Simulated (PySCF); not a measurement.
# PmH₄O₄−: ligand-field states, part 2 of 2

PySCF 2.14.0. Atoms count from 0.

### Step 5. Ligand-field states: state-averaged CASSCF (aux autoaux)

What the job is given:

```
{"job": {"kind": "lf", "basis": {"metal": "x2c-TZVPall", "ligand": "x2c-SVPall"}, "nevpt": false, "aux": "autoaux"}, "charge": -1, "metal": "Pm", "open_shell": "f4"}
Pm     0.000000     0.000000     0.000000
O      1.281717     1.281717     1.281718
H      1.027801     2.159172     1.593487
O     -1.281717    -1.281717     1.281718
H     -1.027801    -2.159172     1.593487
O     -1.281717     1.281717    -1.281718
H     -2.159172     1.027801    -1.593487
O      1.281717    -1.281717    -1.281718
H      2.159172    -1.027801    -1.593487
```

With the program's defaults for keys left out, this is: state-averaged CASSCF of the metal f shell, state-interaction spin-orbit coupling.

Output:

```text
basis functions 180, electrons 98, active (4e, 7o)
stage 1: DIIS on the effective Fock matrix, level shift 0.30
cycle   1  E = -10313.3222097937  dE = -1.031e+04  max|g| = 2.639e+00
cycle   2  E = -10316.8256307681  dE = -3.503e+00  max|g| = 2.159e+00
cycle   3  E = -10317.9460842524  dE = -1.120e+00  max|g| = 1.288e+00
cycle   4  E = -10318.4377506952  dE = -4.917e-01  max|g| = 9.140e-02
cycle   5  E = -10318.4559530799  dE = -1.820e-02  max|g| = 1.038e-01
cycle   6  E = -10318.4765087586  dE = -2.056e-02  max|g| = 6.254e-02
cycle   7  E = -10318.4742567588  dE =  2.252e-03  max|g| = 7.121e-02
cycle   8  E = -10318.4712208608  dE =  3.036e-03  max|g| = 8.112e-02
cycle   9  E = -10318.4655402626  dE =  5.681e-03  max|g| = 1.162e-01
cycle  10  E = -10318.4482713155  dE =  1.727e-02  max|g| = 1.530e-01
cycle  11  E = -10318.4045102419  dE =  4.376e-02  max|g| = 3.174e-01
cycle  12  E = -10318.2692283201  dE =  1.353e-01  max|g| = 6.498e-01
cycle  13  E = -10317.7420728226  dE =  5.272e-01  max|g| = 1.199e+00
cycle  14  E = -10316.5213771171  dE =  1.221e+00  max|g| = 2.295e+00
cycle  15  E = -10314.5931308580  dE =  1.928e+00  max|g| = 2.971e+00
stage 2: quasi-Newton rotations from the point of smallest gradient
cycle  17  E = -10318.4843353076  dE = -7.827e-03  max|g| = 2.329e-02
cycle  18  E = -10318.4850222178  dE = -6.869e-04  max|g| = 1.808e-02
cycle  19  E = -10318.4851539643  dE = -1.317e-04  max|g| = 1.362e-03
cycle  20  E = -10318.4851589618  dE = -4.998e-06  max|g| = 4.714e-04
cycle  21  E = -10318.4851595636  dE = -6.018e-07  max|g| = 2.725e-04
cycle  22  E = -10318.4851596398  dE = -7.624e-08  max|g| = 3.590e-05
cycle  23  E = -10318.4851596429  dE = -3.101e-09  max|g| = 9.131e-06
converged average energy = -10318.4851596429

 mult deg   label        CASSCF/cm-1   NEVPT2/cm-1
   5   1   5B                  0.0
   5   2   5E                 39.4
   5   1   5B                 61.3
   5   1   5A                 80.8
   5   2   5E                385.3
   5   1   5A                426.3
   5   1   5B                493.2
   5   1   5A                521.7
   5   2   5E                552.5
   5   1   5B                567.0
   5   2   5E              14870.7
   5   1   5B              14907.0
   5   1   5A              14962.9
   5   1   5A              15002.1
   5   2   5E              15056.6
   5   1   5B              15418.0
   3   1   3B              17761.0
   3   2   3E              17789.2
   3   1   3B              17791.3
   3   1   3A              17813.4
   3   2   3E              17820.3
   3   1   3B              17835.0
   3   1   3A              17842.8
   3   2   3E              17854.2
   3   1   3A              17880.7
   3   2   3E              17926.1
   3   1   3B              17939.1
   3   1   3A              22444.5
   3   2   3E              22469.8
   3   1   3B              22608.1
   3   2   3E              22734.3
   3   1   3B              22840.7
   3   1   3A              22850.8
   3   2   3E              22927.0
   3   1   3A              22979.8
   5   1   5B              22985.4
   5   2   5E              23074.5
   5   1   5A              23535.8
   5   1   5A              23580.4
   5   2   5E              23647.8
   5   1   5A              23647.9
   5   1   5B              23685.6
   3   1   3A              24238.5
   3   1   3A              24449.7
   3   2   3E              24461.2
   3   1   3B              24560.7
   3   1   3B              24591.0
   3   2   3E              24612.2
   3   1   3A              24640.3
   3   2   3E              24717.8
   3   1   3A              24721.3
   3   1   3B              24729.5
   3   1   3B              24781.5
   3   2   3E              24845.5
   3   1   3A              24869.7
   3   1   3B              24921.6
   3   2   3E              24956.7
   3   1   3A              25199.6
   3   1   3A              25213.5
   3   1   3A              25351.6

spin-orbit levels / cm-1
      0.00  x1  5E 0.38 5A 0.21 5B 0.19
    148.93  x2  5E 0.32 5A 0.19 5E 0.13
    212.69  x1  5B 0.25 5B 0.23 5B 0.13
    256.49  x1  5E 0.32 5A 0.12 5E 0.12
    315.13  x1  5E 0.33 5A 0.13 5A 0.12
    349.77  x2  5E 0.28 5E 0.17 5E 0.15
    389.54  x1  5E 0.27 5B 0.23 5B 0.18
   1670.66  x1  5A 0.34 5E 0.22 5A 0.18
   1687.19  x2  5E 0.29 5E 0.26 5B 0.13
   1739.08  x1  5E 0.19 5B 0.18 5E 0.18
   1790.43  x2  5E 0.20 5B 0.20 5B 0.15
   1811.65  x1  5A 0.26 5E 0.17 5E 0.16
   1813.50  x1  5A 0.31 5E 0.23 5A 0.22
   1819.12  x2  5E 0.30 5E 0.27 5B 0.11
   1819.14  x1  5A 0.32 5E 0.19 5B 0.14
   3336.94  x1  5A 0.46 5B 0.16 5E 0.15
   3363.65  x2  5E 0.47 5E 0.20 5E 0.08
   3394.95  x1  5B 0.24 5B 0.17 5B 0.14
   3435.83  x1  5B 0.33 5E 0.20 5A 0.17
   3464.51  x1  5B 0.33 5B 0.23 5E 0.18
   3468.11  x1  5E 0.27 5E 0.24 5E 0.17
   3479.85  x2  5E 0.26 5E 0.22 5E 0.15
   3492.11  x2  5E 0.18 5E 0.16 5A 0.15
   3497.34  x1  5E 0.26 5E 0.22 5B 0.20
   3498.20  x1  5B 0.25 5A 0.18 5A 0.17
   5146.87  x1  5E 0.39 5B 0.19 5B 0.14
   5149.99  x2  5E 0.27 5E 0.19 5A 0.16
   5153.26  x1  5A 0.38 5E 0.33 5E 0.09
   5227.26  x2  5B 0.22 5E 0.17 5B 0.13
   5232.48  x1  5E 0.24 5E 0.21 5A 0.20
```

It took 23 s on 1 thread of Arm Neoverse V2, shared host; peak memory 0.54 GiB.

Warnings kept with the result: spin Hamiltonian not valid, low-lying orbital states.

In short:

| quantity | value |
| --- | --- |
| spin-orbit constant ζ | 1055 cm⁻¹ |

Powder susceptibility:

| T (K) | χT (cm³ K/mol) | μ(eff) |
| --- | --- | --- |
| 2 | 0.013 | 0.32 |
| 20 | 0.130 | 1.02 |
| 100 | 0.577 | 2.15 |
| 300 | 0.912 | 2.70 |

### Step 6. Ligand field across the series

From the CASSCF states (cm⁻¹; the spread is that of the fitted one-electron ligand-field levels):

| step | setting | ground state | next state | orbital spread | ζ | μ(eff), 300 K |
| --- | --- | --- | --- | --- | --- | --- |
| 2 | as given | 5B | 5E at 39 | 974 | 1055 | 2.70 |
| 3 | avg hs | 5B | 5E at 41 | 973 | 1070 | 2.71 |
| 4 | soc bare | 5B | 5E at 39 | 974 | 2177 | 2.68 |
| 5 | aux autoaux | 5B | 5E at 39 | 974 | 1055 | 2.70 |

### Step 7. What came out

This closing draws on all 2 parts.

| quantity | value |
| --- | --- |
| spin-orbit constant ζ (step 2, state-averaged CASSCF) | 1055 cm⁻¹ |
| ground multiplicity, μ(eff) at 300 K (step 2, 4 donors at 2.22 Å) | 5, 2.70 μB |
| ground multiplicity, μ(eff) at 300 K (step 3, 4 donors at 2.22 Å) | 5, 2.71 μB |
| ground multiplicity, μ(eff) at 300 K (step 4, 4 donors at 2.22 Å) | 5, 2.68 μB |
| ground multiplicity, μ(eff) at 300 K (step 5, 4 donors at 2.22 Å) | 5, 2.70 μB |

In step 2, χT goes from 0.01 at 2 K to 0.91 cm³ K/mol at 300 K, as higher levels fill or mix in. The bare spin-orbit operator lacks the screening by other electrons, so its ζ comes out too large.
